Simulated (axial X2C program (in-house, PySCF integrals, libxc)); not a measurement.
# FeLi: bond curves with and without spin–orbit coupling

What are the state, bond length, wavenumber and bond energy of FeLi, and what does spin–orbit coupling change?

Computed with an in-house X2C program for linear molecules on PySCF integrals. Level: all-electron X2C, Fe dyall-cv3z, Li dyall-cv3z.

All values are calculated.

## (1) Set-up

File task.json:

```json
{"zs": [26, 3], "q": 0, "bas": ["dyall-cv3z", "dyall-cv3z"], "levels": ["PBE0", "HF", "TPSSh"], "cc": true, "r0": 2.49, "thr": -2.0, "nmax": 90, "npts": 10, "nst": 2, "ntry": 6}
```

Keys: zs atomic numbers; q charge; bas basis sets; levels methods (HF also brings MP2); cc coupled cluster on or off; r0 starting distance in Å; thr threshold in hartree for freezing inner shells (an s shell follows its p shell); nmax most natural virtual spinors; npts points asked for on the curve; nst determinants followed; ntry starts of the search.

Run with:

```bash
$ python so2c.py task.json out
```

Spin-free means the one-electron spin-free X2C Hamiltonian; two-component (2c) means X2C with spin–orbit coupling and atomic mean-field two-electron Coulomb and Gaunt terms. Basis: Fe dyall-cv3z contracted to [9s10p6d3f2g], Li dyall-cv3z contracted to [7s8p2d]; Gaussian nuclei, density fitting. Masses: Fe 55.935 u, Li 7.016 u.

Notation: σ, π±, δ± give the projection m of an orbital's angular momentum (0, ±1, ±2), α and β its spin, Λ and M_S the sums; ω is the projection of a spinor's total angular momentum and Ω the sum. Logs are in hartree.

The results follow Hamiltonian by Hamiltonian and level by level.

## (2) Search for the lowest determinant

PBE0 moves the distance from 2.490 Å to 2.330 Å and compares determinants there.

Spin-free determinants:

```json
{"ΔE (eV)": "0.00", "state": "M_S = 3/2, Λ = 0", "open shells": "beyond closed shells: σα, δ+α, δ-α"}
{"ΔE (eV)": "0.31", "state": "M_S = 3/2, Λ = 2", "open shells": "beyond closed shells: π+α, π-α, δ+α, δ+β, δ-α"}
{"ΔE (eV)": "0.52", "state": "M_S = 3/2, Λ = 3", "open shells": "beyond closed shells: σα, π+α, π+β, π-α, δ+α, δ+β, δ-α"}
{"ΔE (eV)": "0.53", "state": "M_S = 3/2, Λ = 1", "open shells": "beyond closed shells: π+α, π+β, π-α, δ+α, δ-α"}
{"ΔE (eV)": "0.89", "state": "M_S = 5/2, Λ = 1", "open shells": "beyond closed shells: 2 × σα, π+α, π+β, π-α, δ+α, δ-α"}
{"ΔE (eV)": "1.31", "state": "M_S = 5/2, Λ = 0", "open shells": "beyond closed shells: σα, π+α, π+β, 2 × π-α, δ+α, δ-α"}
{"ΔE (eV)": "1.31", "state": "M_S = 5/2, Λ = 2", "open shells": "beyond closed shells: σα, 2 × π+α, π+β, π-α, δ+α, δ-α"}
```

Two-component determinants:

```
ΔE (eV)    state                                        open shells
   0.00  Ω = 3/2   excess of +ω over −ω: ω = 1/2, ω = -3/2, ω = 5/2
   0.27  Ω = 7/2   excess of +ω over −ω: ω = -1/2, ω = 3/2, ω = 5/2
   0.36  Ω = 1/2                      excess of +ω over −ω: ω = 1/2
   0.46  Ω = 9/2    excess of +ω over −ω: ω = 1/2, ω = 3/2, ω = 5/2
   0.52  Ω = 5/2                      excess of +ω over −ω: ω = 5/2
   0.55  Ω = 1/2  excess of +ω over −ω: ω = -1/2, ω = -3/2, ω = 5/2
   0.58  Ω = 3/2                      excess of +ω over −ω: ω = 3/2
```

## (3) PBE0, spin-free

State followed: M_S = 3/2, Λ = 0 (beyond closed shells: σα, δ+α, δ-α). The scan is laid around 2.330 Å, a first estimate of the minimum, and this SCF restarts from the orbitals of the search.

Output at 2.330 Å:

```text
spin-free X2C-1e  PBE0
basis functions 149  fitting functions 784  grid points 5082
iter        total energy     max residual
   1      -1279.918302917     8.58e-06
   2      -1279.918302916     2.32e-05
   3      -1279.918302918     1.96e-06
   4      -1279.918302919     1.21e-06
converged
one-electron -1805.09240178  Coulomb 565.36054490  exact exchange -14.17073145  xc functional -43.73065985  nuclear repulsion 17.71494526
```

Along the bond, energies from the lowest point:

| R (Å) | E (eV) | μ (D) | HOMO (eV) | LUMO (eV) | iterations |
| --- | --- | --- | --- | --- | --- |
| 2.027 | 0.1956 | 2.82 | -4.25 | -1.18 | 13 |
| 2.120 | 0.0860 | 2.94 | -4.07 | -1.22 | 13 |
| 2.190 | 0.0357 | 3.04 | -3.95 | -1.25 | 13 |
| 2.260 | 0.0083 | 3.14 | -3.85 | -1.28 | 13 |
| 2.330 | 0.0000 | 3.25 | -3.76 | -1.32 | 4 |
| 2.412 | 0.0102 | 3.37 | -3.66 | -1.36 | 13 |
| 2.493 | 0.0379 | 3.50 | -3.58 | -1.41 | 11 |
| 2.598 | 0.0929 | 3.65 | -3.49 | -1.47 | 12 |
| 2.726 | 0.1817 | 3.81 | -3.41 | -1.56 | 12 |
| 2.913 | 0.3356 | 3.99 | -3.32 | -1.68 | 13 |

Dipoles are positive if Li is the positive end.

Outer orbitals at the reference distance:

```
symmetry  occupied  ε (eV)              atomic character
     δ-α       yes   -7.39                     100% Fe d
     δ+α       yes   -7.39                     100% Fe d
      σα       yes   -6.83                      98% Fe d
     π-α       yes   -5.97                      98% Fe d
     π+α       yes   -5.97                      98% Fe d
      σα       yes   -4.93  60% Fe s, 23% Li s, 15% Li p
      σβ       yes   -4.66  47% Fe s, 38% Li s, 11% Li p
     π-β       yes   -3.76             90% Fe d, 8% Li p
     π+β       yes   -3.76             90% Fe d, 8% Li p
      σβ        no   -1.32  46% Li p, 25% Li s, 21% Fe p
      σα        no   -1.22  37% Li s, 32% Fe p, 28% Li p
     π-β        no   -0.64   62% Li p, 30% Fe p, 7% Fe d
     π+β        no   -0.64   62% Li p, 30% Fe p, 7% Fe d
```

PBE0 fields in the half plane through the axis: z from -2.4 to 4.5 Å across, distance from the axis 0.15 to 2.25 Å upwards; Fe lies at z = 0 and Li at z = 2.330 Å; the ELF is damped to zero where the density is low.

log10 density (e/bohr³). Ten even steps from '0' (-4.53 ) to '9' (1.38 ):
```
011122222222222222111000
111222333333333222211000
112233333333333332211100
122333444444443332221100
122334455554444333221110
223344566655444443221110
223345677765544565321110
223345789875545786421110
```

ELF. Ten even steps from ' ' (0.00 ) to '@' (1.00 ):
```
        ......::::==++####%%##**++--..          
      ::::::::::::==**##%%%%%%%%##++--..        
    ::------::..::--**##%%@@@@%%%%**==::        
  ..::------::....::++##%%%%%%##++--::..        
  ..::::--::::......--++##%%**..                
  ....::::::::--::------++++                    
  ..........==######==::--..  **@@%%            
          ..==******==....  ..@@@@@@##          
```

Re = 2.329 Å, ωe = 377 cm⁻¹, ωexe = 2.24 cm⁻¹, Be = 0.4984 cm⁻¹, De = 0.749 eV, μ = 3.25 D.

## (4) HF, spin-free

The SCF at the reference distance of 2.330 Å:

```text
spin-free X2C-1e  HF
basis functions 149  fitting functions 784  grid points 5082
iter        total energy     max residual
   1      -1278.699837405     1.00e-01
   2      -1278.722644765     1.91e-02
   3      -1278.724673801     2.53e-02
   4      -1278.726909679     2.84e-03
   5      -1278.727560207     1.93e-03
   6      -1278.727854720     1.26e-03
   7      -1278.728025972     8.36e-04
   8      -1278.728173831     3.99e-04
   9      -1278.728198719     2.44e-04
  10      -1278.728203871     2.22e-04
  11      -1278.728210852     1.98e-04
  12      -1278.728220089     1.69e-04
  13      -1278.728231121     1.38e-04
  14      -1278.728245516     8.59e-05
  15      -1278.728248615     4.03e-05
  16      -1278.728249225     1.84e-05
  17      -1278.728249400     8.97e-06
  18      -1278.728249411     1.90e-06
  19      -1278.728249411     1.44e-06
converged
one-electron -1805.63302793  Coulomb 566.02648053  exact exchange -56.83664727  xc functional 0.00000000  nuclear repulsion 17.71494526
```

No constants are quoted: the solution changes its character somewhere along the scan, so the fit is set aside.

## (5) TPSSh, spin-free

Output at 2.330 Å:

```text
spin-free X2C-1e  TPSSh
basis functions 149  fitting functions 784  grid points 5082
iter        total energy     max residual
   1      -1280.181791670     2.36e-02
   2      -1280.178237639     3.29e-02
   3      -1280.166739445     6.47e-02
   4      -1280.182842038     7.36e-03
   5      -1280.183127110     1.55e-03
   6      -1280.183144591     2.17e-04
   7      -1280.183145197     1.76e-04
   8      -1280.183145461     2.71e-05
   9      -1280.183145494     3.63e-05
  10      -1280.183145510     2.46e-05
  11      -1280.183145515     4.86e-07
  12      -1280.183145515     1.69e-07
converged
one-electron -1804.70279372  Coulomb 564.95281644  exact exchange -5.66568213  xc functional -52.48243137  nuclear repulsion 17.71494526
```

Re = 2.327 Å, ωe = 384 cm⁻¹, ωexe = 2.26 cm⁻¹, Be = 0.4995 cm⁻¹, De = 1.22 eV, μ = 3.12 D.

## (6) MP2 and beyond, spin-free

Correlated methods: 9 electrons correlated (frozen shells, counted by type: Fe 3 s, 2 p; Li 1 s), 225 virtual spinors in MP2, 90 natural virtuals in coupled cluster.

Output of the correlated part at 2.330 Å:

```text
correlated 9  virtual 225  natural virtual 90  E(MP2) -0.275878228  MP2 remainder -0.009060467
iter   CCSD correlation   residual
   1     -0.244565370   2.05e-01
   2     -0.255896189   1.33e-01
   3     -0.262450877   5.96e-02
   4     -0.263138901   2.91e-02
   5     -0.264044749   1.58e-02
   6     -0.264394715   7.19e-03
   7     -0.264392170   3.40e-03
   8     -0.264383739   1.60e-03
   9     -0.264396120   1.04e-03
  10     -0.264376758   6.92e-04
  11     -0.264385736   4.13e-04
  12     -0.264378941   2.56e-04
  13     -0.264377256   1.47e-04
  14     -0.264374538   9.87e-05
  15     -0.264372275   6.83e-05
  16     -0.264370587   3.74e-05
  17     -0.264370021   2.20e-05
  18     -0.264369898   1.19e-05
  19     -0.264369836   7.00e-06
  20     -0.264369860   4.79e-06
  21     -0.264369909   3.47e-06
  22     -0.264369872   2.35e-06
  23     -0.264369901   1.63e-06
  24     -0.264369897   1.14e-06
(T) -0.017152853  T1 0.0873  D1 0.1975  max T2 0.100
```

T1 in the output is the amplitude norm over the root of the electron number; divide by √2 for the Lee–Taylor value.

MP2: No constants are quoted: the reference changes its character somewhere along the scan, so the fit is set aside.

CCSD: No constants are quoted: the reference changes its character somewhere along the scan, so the fit is set aside.

CCSD(T): No constants are quoted: the reference changes its character somewhere along the scan, so the fit is set aside.

## (7) A higher determinant, spin-free

State: M_S = 3/2, Λ = 2 (beyond closed shells: π+α, π-α, δ+α, δ+β, δ-α).

Output at the reference distance:

```text
spin-free X2C-1e  PBE0
basis functions 149  fitting functions 784  grid points 5082
iter        total energy     max residual
   1      -1279.906735128     1.21e-05
   2      -1279.906735142     1.04e-05
   3      -1279.906735146     1.31e-05
   4      -1279.906735155     3.30e-06
   5      -1279.906735155     1.70e-06
converged
one-electron -1805.78870947  Coulomb 566.08024572  exact exchange -14.17785487  xc functional -43.73536180  nuclear repulsion 17.71494526
```

```csv
R (Å),E above the lowest PBE0 point (eV)
2.027,0.743
2.120,0.547
2.190,0.442
2.260,0.366
2.330,0.315
2.412,0.280
2.493,0.268
2.598,0.278
2.726,0.316
```

Re = 2.506 Å, ωe = 331 cm⁻¹, ωexe = 3.95 cm⁻¹, Be = 0.4307 cm⁻¹, μ = 3.94 D. Te = 0.27 eV.

## (8) The spin-free curves together

Energy (eV) of the followed determinant, spin-free, from each level's lowest point:

```csv
R (Å),PBE0,HF (jumps),MP2 (its reference jumps),CCSD (its reference jumps),CCSD(T) (its reference jumps),TPSSh
2.027,0.196,0.328,0.470,n/a,n/a,0.199
2.120,0.086,0.201,0.323,0.136,0.202,0.087
2.190,0.036,0.137,0.204,0.083,0.137,0.036
2.260,0.008,0.094,0.014,0.026,0.042,0.008
2.330,0.000,0.057,0.000,0.000,0.000,0.000
2.412,0.010,0.026,0.043,0.011,0.015,0.011
2.493,0.038,0.008,0.099,0.041,0.053,0.040
2.598,0.093,0.000,0.183,0.100,0.125,0.098
2.726,0.182,0.009,0.298,n/a,n/a,0.190
2.913,0.336,0.043,0.474,n/a,n/a,0.350
```

[end of part 1 of 2]

Timing: 12 timed runs behind this (inputs of 2 atoms) needed 1.4 to 22 s of wall time each (median 3.5 s), on one thread of AMD EPYC 9R45 (Zen 5). The hosts were shared with other jobs, which can slow a run.
